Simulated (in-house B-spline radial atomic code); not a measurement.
**Fr¹²⁺: density, ELF and screening along the radius**

How do the shells of Fr¹²⁺ show in real space, and how much do the settings move them?

The numbers are computed with in-house B-spline radial atomic code version 1 (several methods, spin-polarised, as named in each step; spherical all-electron atom at the radial basis limit), except any that are marked as measured or tabulated.

**1. The atom as given**

* element: francium (Z = 87)
* charge: +12
* electrons: 75
* configuration: [Xe] 4f14 5d7
* nucleus: point (non-relativistic runs) or finite (X2C runs)

Outer shells as boxes (Hund's rule):

[Xe] 4f14 5d7
```
[Xe] core
4f [↑↓][↑↓][↑↓][↑↓][↑↓][↑↓][↑↓]
5d [↑↓][↑↓][↑ ][↑ ][↑ ]
```

Where spins are not typed, each open shell is filled with up spins first.

**2. LDA (VWN5), X2C**

The run's settings:

```ini
Z = 87
electrons = 75.0
configuration = [Xe] 4f14 5d7
hamiltonian = x2c
method = lda,vwn
spin_polarised = True
nucleus = fermi
rms_radius = 5.6951
mass_number = 223
atomic_mass = 223.019734241
speed_of_light = 137.035999084
```

On the command line:

```console
$ python run_scf.py task.json out
```

The settings of every run stand in task.json; they run in order.

Main fields of the result record, rounded:

```text
{
  "status": "converged",
  "scf [iteration, energy, orbital gradient]": [
    [1, -24191.7056749, 1.36],
    [2, -24203.2295267, 0.645],
    [3, -24209.2283829, 0.131],
    [4, -24209.3859721, 0.0405],
    [5, -24209.4011825, 0.0122],
    [6, -24209.402426, 0.00272],
    [7, -24209.4025198, 0.000161],
    [8, -24209.40252, 2.94e-06],
    [9, -24209.40252, 1.37e-07]
  ],
  "energy [hartree]": {"total": -24209.40252, "kinetic": 28854.8858516, "nuclear": -61303.0582673, "coulomb": 8656.27808102, "xc": -417.508185346},
  "orbitals [hartree, bohr; first row names the columns]": [
    ["name", "occ", "eps", "<r>", "<r^2>", "<1/r>", "r_max"],
    ["1s up", 1.0, -3712.4046, 0.013908, 0.00027683, 126.48, 0.0079156],
    ["1s down", 1.0, -3712.404, 0.013908, 0.00027683, 126.48, 0.0079156],
    ["2s up", 1.0, -685.06373, 0.061302, 0.0045219, 30.036, 0.052369],
    ["2s down", 1.0, -685.04362, 0.061301, 0.0045218, 30.037, 0.052369],
    ["2p up", 3.0, -584.47028, 0.056437, 0.0039173, 22.99, 0.043479],
    ["2p down", 3.0, -584.453, 0.056437, 0.0039173, 22.99, 0.043478],
    ["3s up", 1.0, -174.49544, 0.15997, 0.029433, 10.682, 0.1486],
    ["3s down", 1.0, -174.48446, 0.15996, 0.029431, 10.682, 0.1486],
    ["3p up", 3.0, -145.97474, 0.16247, 0.030739, 8.841, 0.1493],
    ["3p down", 3.0, -145.9632, 0.16247, 0.030737, 8.8411, 0.1493],
    ["3d up", 5.0, -117.32708, 0.14832, 0.025738, 8.0784, 0.12195],
    ["3d down", 5.0, -117.31111, 0.14832, 0.025738, 8.0783, 0.12196],
    ["4s up", 1.0, -47.645548, 0.35018, 0.13858, 4.4849, 0.3323],
    ["4s down", 1.0, -47.625438, 0.35017, 0.13856, 4.4846, 0.33232],
    ["4p up", 3.0, -38.229863, 0.37364, 0.15875, 3.8169, 0.35123],
    ["4p down", 3.0, -38.209572, 0.37358, 0.15868, 3.817, 0.35125],
    ["4d up", 5.0, -27.547153, 0.39095, 0.17616, 3.3955, 0.35636],
    ["4d down", 5.0, -27.523571, 0.39078, 0.17597, 3.3964, 0.35639],
    ["5s up", 1.0, -15.103787, 0.73888, 0.60953, 1.9437, 0.70056],
    ["5s down", 1.0, -15.009713, 0.73757, 0.60757, 1.9493, 0.69932],
    ["5p up", 3.0, -12.200237, 0.82042, 0.75339, 1.6601, 0.77155],
    ["5p down", 3.0, -12.09536, 0.81945, 0.75197, 1.6637, 0.77014],
    ["4f up", 7.0, -16.168101, 0.39537, 0.18431, 3.0289, 0.31335],
    ["4f down", 7.0, -16.141752, 0.39483, 0.18369, 3.0316, 0.31332],
    ["5d up", 5.0, -8.799717, 0.95143, 1.0192, 1.3853, 0.87788],
    ["5d down", 2.0, -8.6905202, 0.95223, 1.0217, 1.3852, 0.87675]
  ],
  "sum_r [bohr^k]": {"-1": 737.9911, "1": 28.70673, "2": 18.97267},
  "radius_at_0.001 [bohr]": 2.182,
  "radius_enclosing_fraction [bohr]": {"0.5": 0.3014, "0.9": 0.8677, "0.99": 1.407},
  "slater [hartree]": {
    "F0(5p up,5p up)": 1.0934,
    "F2(5p up,5p up)": 0.59182,
    "F0(5p up,5p down)": 1.094,
    "F2(5p up,5p down)": 0.59187,
    "F0(5p up,5d up)": 1.008,
    "F2(5p up,5d up)": 0.53013,
    "G1(5p up,5d up)": 0.65914,
    "G3(5p up,5d up)": 0.4173,
    "F0(5p up,5d down)": 1.0076,
    "F2(5p up,5d down)": 0.52962,
    "F0(5p down,5p down)": 1.0947,
    "F2(5p down,5p down)": 0.59192,
    "F0(5p down,5d up)": 1.0084,
    "F2(5p down,5d up)": 0.52988,
    "F0(5p down,5d down)": 1.008,
    "F2(5p down,5d down)": 0.52937,
    "G1(5p down,5d down)": 0.65826,
    "G3(5p down,5d down)": 0.41643,
    "F0(5d up,5d up)": 0.9433,
    "F2(5d up,5d up)": 0.50494,
    "F4(5d up,5d up)": 0.34575,
    "F0(5d up,5d down)": 0.94293,
    "F2(5d up,5d down)": 0.5044,
    "F4(5d up,5d down)": 0.34526,
    "F0(5d down,5d down)": 0.94256,
    "F2(5d down,5d down)": 0.50387,
    "F4(5d down,5d down)": 0.34477
  }
}
```

It took 0.3 s on 1 thread, shared host.

radius_at_0.001 is where the density falls to 0.001 electrons per bohr³.

The record's radial tables, every 2nd point:

| r (bohr) | 4πr²n (1/bohr) | ELF | screened charge r·V (e) | reduced gradient s | 4πr²(n↑−n↓) |
| --- | --- | --- | --- | --- | --- |
| 0.00265 | 74.79 | 0.9987 | 85.13 | 0.7363 | -0.0005873 |
| 0.00399 | 101.8 | 0.9966 | 84.26 | 0.6922 | -0.0007726 |
| 0.00600 | 124.1 | 0.9872 | 83.04 | 0.6984 | -0.0008969 |
| 0.00902 | 130.0 | 0.9274 | 81.35 | 0.7462 | -0.0008666 |
| 0.0136 | 116.7 | 0.6081 | 79.03 | 0.7604 | -0.0002809 |
| 0.0204 | 109.3 | 0.3178 | 75.92 | 0.5136 | 0.004670 |
| 0.0306 | 139.7 | 0.5544 | 71.72 | 0.2817 | 0.03740 |
| 0.0461 | 167.9 | 0.7390 | 66.22 | 0.3914 | 0.1806 |
| 0.0693 | 137.4 | 0.4178 | 59.53 | 0.4549 | 0.5053 |
| 0.104 | 146.6 | 0.5198 | 51.50 | 0.2034 | 0.5955 |
| 0.157 | 141.1 | 0.6555 | 42.43 | 0.4205 | 0.01383 |
| 0.235 | 93.73 | 0.3183 | 33.35 | 0.2359 | 0.7232 |
| 0.354 | 106.5 | 0.7178 | 24.40 | 0.3112 | 0.9171 |
| 0.532 | 46.49 | 0.3553 | 18.06 | 0.5630 | 0.3526 |
| 0.800 | 27.86 | 0.6469 | 14.01 | 0.4181 | 4.153 |
| 1.20 | 9.048 | 0.5348 | 12.26 | 1.138 | 2.450 |
| 1.81 | 0.4897 | 0.03170 | 12.01 | 4.605 | 0.1746 |
| 2.72 | 0.002236 | 0.00004 | 12.00 | 39.56 | 0.0008470 |

**3. PBE, X2C**

Changes to the settings of step 2:

```diff
@@ -4,3 +4,3 @@
 hamiltonian = x2c
-method = lda,vwn
+method = pbe,pbe
 spin_polarised = True
```

Main fields:

```text
{
  "status": "converged",
  "iterations": 9,
  "energy [hartree]": {"total": -24223.750406, "kinetic": 28886.3851958, "nuclear": -61335.7688387, "coulomb": 8657.63928791, "xc": -432.006051047},
  "orbitals [hartree, bohr; first row names the columns]": [
    ["name", "occ", "eps", "<r>"],
    ["1s up", 1.0, -3715.7522, 0.013895],
    ["1s down", 1.0, -3715.7522, 0.013895],
    ["2s up", 1.0, -685.60952, 0.061258],
    ["2s down", 1.0, -685.58881, 0.061257],
    ["2p up", 3.0, -584.59219, 0.056424],
    ["2p down", 3.0, -584.57498, 0.056423],
    ["3s up", 1.0, -174.63731, 0.15983],
    ["3s down", 1.0, -174.62885, 0.15983],
    ["3p up", 3.0, -145.99786, 0.1624],
    ["3p down", 3.0, -145.98852, 0.1624],
    ["3d up", 5.0, -117.3123, 0.14829],
    ["3d down", 5.0, -117.29684, 0.14829],
    ["4s up", 1.0, -47.707376, 0.34989],
    ["4s down", 1.0, -47.688594, 0.34991],
    ["4p up", 3.0, -38.255582, 0.37335],
    ["4p down", 3.0, -38.238016, 0.37333],
    ["4d up", 5.0, -27.54619, 0.39072],
    ["4d down", 5.0, -27.525555, 0.39059],
    ["5s up", 1.0, -15.097634, 0.7396],
    ["5s down", 1.0, -14.995325, 0.73781],
    ["5p up", 3.0, -12.198415, 0.82083],
    ["5p down", 3.0, -12.080831, 0.81948],
    ["4f up", 7.0, -16.147601, 0.39535],
    ["4f down", 7.0, -16.123726, 0.3948],
    ["5d up", 5.0, -8.7970817, 0.95106],
    ["5d down", 2.0, -8.6729378, 0.9521]
  ],
  "sum_r [bohr^k]": {"-1": 738.4539, "1": 28.7011, "2": 18.96285}
}
```

Run time: 0.32 s. Hardware: 1 thread, shared host.

The record's radial tables, every 4th point:

| r (bohr) | 4πr²n (1/bohr) | ELF | screened charge r·V (e) | reduced gradient s | 4πr²(n↑−n↓) |
| --- | --- | --- | --- | --- | --- |
| 0.00265 | 74.97 | 0.9987 | 85.13 | 0.7366 | -0.0007022 |
| 0.00600 | 124.2 | 0.9872 | 83.03 | 0.6988 | -0.001066 |
| 0.0136 | 116.6 | 0.6073 | 79.03 | 0.7609 | -0.0004825 |
| 0.0306 | 139.8 | 0.5549 | 71.71 | 0.2813 | 0.03648 |
| 0.0693 | 137.3 | 0.4173 | 59.52 | 0.4554 | 0.5037 |
| 0.157 | 141.1 | 0.6558 | 42.43 | 0.4212 | 0.01363 |
| 0.354 | 106.7 | 0.7183 | 24.40 | 0.3111 | 0.9170 |
| 0.800 | 27.92 | 0.6482 | 14.00 | 0.4157 | 4.173 |
| 1.81 | 0.4901 | 0.03162 | 12.01 | 4.574 | 0.1732 |

**4. Hartree-Fock, X2C**

Changes to the settings of step 3:

```diff
@@ -4,3 +4,3 @@
 hamiltonian = x2c
-method = pbe,pbe
+method = hf
 spin_polarised = True
```

Main fields:

```text
{
  "status": "converged",
  "iterations": 10,
  "energy [hartree]": {"total": -24217.4303168, "kinetic": 28872.9026266, "nuclear": -61323.5208909, "coulomb": 8658.27330651, "exact_exchange": -425.08535895},
  "orbitals [hartree, bohr; first row names the columns]": [
    ["name", "occ", "eps", "<r>"],
    ["1s up", 1.0, -3745.3874, 0.01389],
    ["1s down", 1.0, -3745.3876, 0.01389],
    ["2s up", 1.0, -697.29521, 0.061213],
    ["2s down", 1.0, -697.25494, 0.061212],
    ["2p up", 3.0, -594.38269, 0.056437],
    ["2p down", 3.0, -594.3395, 0.056435],
    ["3s up", 1.0, -180.37743, 0.15957],
    ["3s down", 1.0, -180.36165, 0.15956],
    ["3p up", 3.0, -150.8302, 0.16225],
    ["3p down", 3.0, -150.81141, 0.16223],
    ["3d up", 5.0, -121.15624, 0.14837],
    ["3d down", 5.0, -121.11682, 0.14839],
    ["4s up", 1.0, -50.662533, 0.34957],
    ["4s down", 1.0, -50.613238, 0.34967],
    ["4p up", 3.0, -40.77996, 0.37225],
    ["4p down", 3.0, -40.730693, 0.37231],
    ["4d up", 5.0, -29.464813, 0.38926],
    ["4d down", 5.0, -29.391185, 0.38979],
    ["5s up", 1.0, -16.175008, 0.74674],
    ["5s down", 1.0, -15.893289, 0.74302],
    ["5p up", 3.0, -13.069806, 0.82382],
    ["5p down", 3.0, -12.694888, 0.82175],
    ["4f up", 7.0, -17.302612, 0.39448],
    ["4f down", 7.0, -17.260188, 0.39348],
    ["5d up", 5.0, -9.2439115, 0.95041],
    ["5d down", 2.0, -9.0560742, 0.95392]
  ],
  "sum_r [bohr^k]": {"-1": 738.2577, "1": 28.69545, "2": 18.95637}
}
```

Run time: 0.54 s. Hardware: 1 thread, shared host.

The record's radial tables, every 4th point:

| r (bohr) | 4πr²n (1/bohr) | ELF | screened charge r·V (e) | reduced gradient s | 4πr²(n↑−n↓) |
| --- | --- | --- | --- | --- | --- |
| 0.00266 | 75.11 | 0.9987 | 85.12 | 0.7350 | -0.001321 |
| 0.00600 | 124.2 | 0.9873 | 83.03 | 0.6982 | -0.001934 |
| 0.0136 | 116.6 | 0.6076 | 79.03 | 0.7615 | -0.001104 |
| 0.0307 | 140.1 | 0.5580 | 71.67 | 0.2806 | 0.03527 |
| 0.0693 | 137.2 | 0.4165 | 59.52 | 0.4561 | 0.5138 |
| 0.157 | 141.2 | 0.6573 | 42.42 | 0.4220 | 0.00004 |
| 0.354 | 107.2 | 0.7204 | 24.39 | 0.3098 | 0.9110 |
| 0.801 | 27.81 | 0.6526 | 14.00 | 0.4128 | 4.240 |
| 1.81 | 0.4818 | 0.03086 | 12.01 | 4.651 | 0.1651 |

**5. RPBE, X2C**

Changes to the settings of step 4:

```diff
@@ -4,3 +4,3 @@
 hamiltonian = x2c
-method = hf
+method = rpbe,pbe
 spin_polarised = True
```

Main fields:

```text
{
  "status": "converged",
  "iterations": 9,
  "energy [hartree]": {"total": -24224.6603637, "kinetic": 28888.9906781, "nuclear": -61338.5060342, "coulomb": 8657.78534468, "xc": -432.930352305},
  "orbitals [hartree, bohr; first row names the columns]": [
    ["name", "occ", "eps", "<r>"],
    ["1s up", 1.0, -3715.8943, 0.013894],
    ["1s down", 1.0, -3715.8944, 0.013894],
    ["2s up", 1.0, -685.64553, 0.061254],
    ["2s down", 1.0, -685.62475, 0.061253],
    ["2p up", 3.0, -584.56966, 0.056425],
    ["2p down", 3.0, -584.55247, 0.056424],
    ["3s up", 1.0, -174.64622, 0.15982],
    ["3s down", 1.0, -174.63794, 0.15982],
    ["3p up", 3.0, -145.99091, 0.1624],
    ["3p down", 3.0, -145.98171, 0.16239],
    ["3d up", 5.0, -117.30717, 0.14829],
    ["3d down", 5.0, -117.29166, 0.14829],
    ["4s up", 1.0, -47.710576, 0.34986],
    ["4s down", 1.0, -47.692189, 0.34989],
    ["4p up", 3.0, -38.254099, 0.37333],
    ["4p down", 3.0, -38.237117, 0.37332],
    ["4d up", 5.0, -27.543651, 0.3907],
    ["4d down", 5.0, -27.523613, 0.39057],
    ["5s up", 1.0, -15.096231, 0.73975],
    ["5s down", 1.0, -14.993438, 0.73787],
    ["5p up", 3.0, -12.197924, 0.82088],
    ["5p down", 3.0, -12.079076, 0.8194],
    ["4f up", 7.0, -16.143774, 0.39535],
    ["4f down", 7.0, -16.12038, 0.3948],
    ["5d up", 5.0, -8.7965002, 0.95073],
    ["5d down", 2.0, -8.670315, 0.95185]
  ],
  "sum_r [bohr^k]": {"-1": 738.4967, "1": 28.69864, "2": 18.95741}
}
```

It took 0.32 s on 1 thread, shared host.

Fields along the radius, from the same record (one point in 4):

| r (bohr) | 4πr²n (1/bohr) | ELF | screened charge r·V (e) | reduced gradient s | 4πr²(n↑−n↓) |
| --- | --- | --- | --- | --- | --- |
| 0.00265 | 74.99 | 0.9987 | 85.13 | 0.7367 | -0.0007177 |
| 0.00600 | 124.2 | 0.9872 | 83.03 | 0.6988 | -0.001092 |
| 0.0136 | 116.6 | 0.6073 | 79.03 | 0.7610 | -0.0005355 |
| 0.0306 | 139.8 | 0.5549 | 71.71 | 0.2812 | 0.03630 |
| 0.0693 | 137.3 | 0.4173 | 59.52 | 0.4554 | 0.5038 |
| 0.157 | 141.1 | 0.6558 | 42.43 | 0.4212 | 0.01374 |
| 0.354 | 106.7 | 0.7183 | 24.40 | 0.3110 | 0.9176 |
| 0.800 | 27.94 | 0.6486 | 14.00 | 0.4151 | 4.174 |
| 1.81 | 0.4907 | 0.03161 | 12.01 | 4.547 | 0.1720 |

**6. r2SCAN, X2C**

Changes to the settings of step 5:

```diff
@@ -4,3 +4,3 @@
 hamiltonian = x2c
-method = rpbe,pbe
+method = r2scan
 spin_polarised = True
```

Main fields:

```text
{
  "status": "converged",
  "iterations": 8,
  "energy [hartree]": {"total": -24223.5120958, "kinetic": 28882.236761, "nuclear": -61331.636872, "coulomb": 8657.69706704, "xc": -431.809051779},
  "orbitals [hartree, bohr; first row names the columns]": [
    ["name", "occ", "eps", "<r>"],
    ["1s up", 1.0, -3719.6838, 0.013898],
    ["1s down", 1.0, -3719.6841, 0.013898],
    ["2s up", 1.0, -687.46902, 0.061249],
    ["2s down", 1.0, -687.43766, 0.061248],
    ["2p up", 3.0, -586.02985, 0.056432],
    ["2p down", 3.0, -586.00456, 0.056431],
    ["3s up", 1.0, -175.57795, 0.1597],
    ["3s down", 1.0, -175.57238, 0.1597],
    ["3p up", 3.0, -146.71494, 0.16233],
    ["3p down", 3.0, -146.70695, 0.16232],
    ["3d up", 5.0, -117.77473, 0.14834],
    ["3d down", 5.0, -117.75495, 0.14835],
    ["4s up", 1.0, -48.224345, 0.34972],
    ["4s down", 1.0, -48.201307, 0.34983],
    ["4p up", 3.0, -38.662796, 0.37297],
    ["4p down", 3.0, -38.643439, 0.37303],
    ["4d up", 5.0, -27.787275, 0.39053],
    ["4d down", 5.0, -27.763186, 0.39047],
    ["5s up", 1.0, -15.23415, 0.74199],
    ["5s down", 1.0, -15.104828, 0.73959],
    ["5p up", 3.0, -12.309352, 0.822],
    ["5p down", 3.0, -12.159179, 0.81997],
    ["4f up", 7.0, -16.229466, 0.39547],
    ["4f down", 7.0, -16.199979, 0.39489],
    ["5d up", 5.0, -8.8355685, 0.94919],
    ["5d down", 2.0, -8.6748452, 0.94963]
  ],
  "sum_r [bohr^k]": {"-1": 738.3815, "1": 28.69338, "2": 18.93982}
}
```

Wall time 0.49 s (1 thread, shared host).

Meta-GGA runs start from a PBE run whose iterations are not counted.

Fields along the radius, from the same record (one point in 4):

| r (bohr) | 4πr²n (1/bohr) | ELF | screened charge r·V (e) | reduced gradient s | 4πr²(n↑−n↓) |
| --- | --- | --- | --- | --- | --- |
| 0.00265 | 74.94 | 0.9987 | 85.13 | 0.7361 | -0.0007644 |
| 0.00599 | 124.2 | 0.9873 | 83.04 | 0.6984 | -0.001149 |
| 0.0135 | 117.0 | 0.6162 | 79.08 | 0.7625 | -0.0005359 |
| 0.0306 | 139.8 | 0.5552 | 71.71 | 0.2809 | 0.03660 |
| 0.0692 | 137.3 | 0.4181 | 59.55 | 0.4570 | 0.5055 |
| 0.156 | 142.2 | 0.6621 | 42.57 | 0.4176 | 0.01893 |
| 0.353 | 107.2 | 0.7189 | 24.45 | 0.3084 | 0.9342 |
| 0.798 | 28.02 | 0.6483 | 14.02 | 0.4121 | 4.175 |
| 1.80 | 0.5008 | 0.03227 | 12.01 | 4.580 | 0.1763 |

**7. The runs side by side**

| run | total energy (hartree) | highest level (eV) | radius holding 50 / 90 / 99 % (bohr) | radius at n = 0.001 (bohr) | ELF minima on the full grid (bohr) |
| --- | --- | --- | --- | --- | --- |
| LDA (VWN5), X2C | -24209.4025 | -236.48 | 0.301 / 0.868 / 1.41 | 2.18 | 0.020, 0.085, 0.23, 0.53 |
| PBE, X2C | -24223.7504 | -236.00 | 0.301 / 0.868 / 1.41 | 2.18 | 0.020, 0.085, 0.23, 0.53 |
| Hartree-Fock, X2C | -24217.4303 | -246.43 | 0.301 / 0.868 / 1.41 | 2.18 | 0.020, 0.085, 0.24, 0.53 |
| RPBE, X2C | -24224.6604 | -235.93 | 0.301 / 0.868 / 1.41 | 2.19 | 0.020, 0.085, 0.23, 0.53 |
| r2SCAN, X2C | -24223.5121 | -236.05 | 0.302 / 0.868 / 1.40 | 2.17 | 0.020, 0.085, 0.23, 0.53 |

**Reading.** In the first run ELF has 4 minima on the grid, which mark the borders between shells. On the record's full grid the screened charge (r times the electrostatic potential) falls from 86.8 near the nucleus to 12.00 at 3.3 bohr; far out it tends to the net charge, 12. The grid is coarse (about 23 % a step), so the places of minima are rough. For X2C runs ELF uses the non-relativistic kinetic energy density, and the fields carry no picture-change correction.
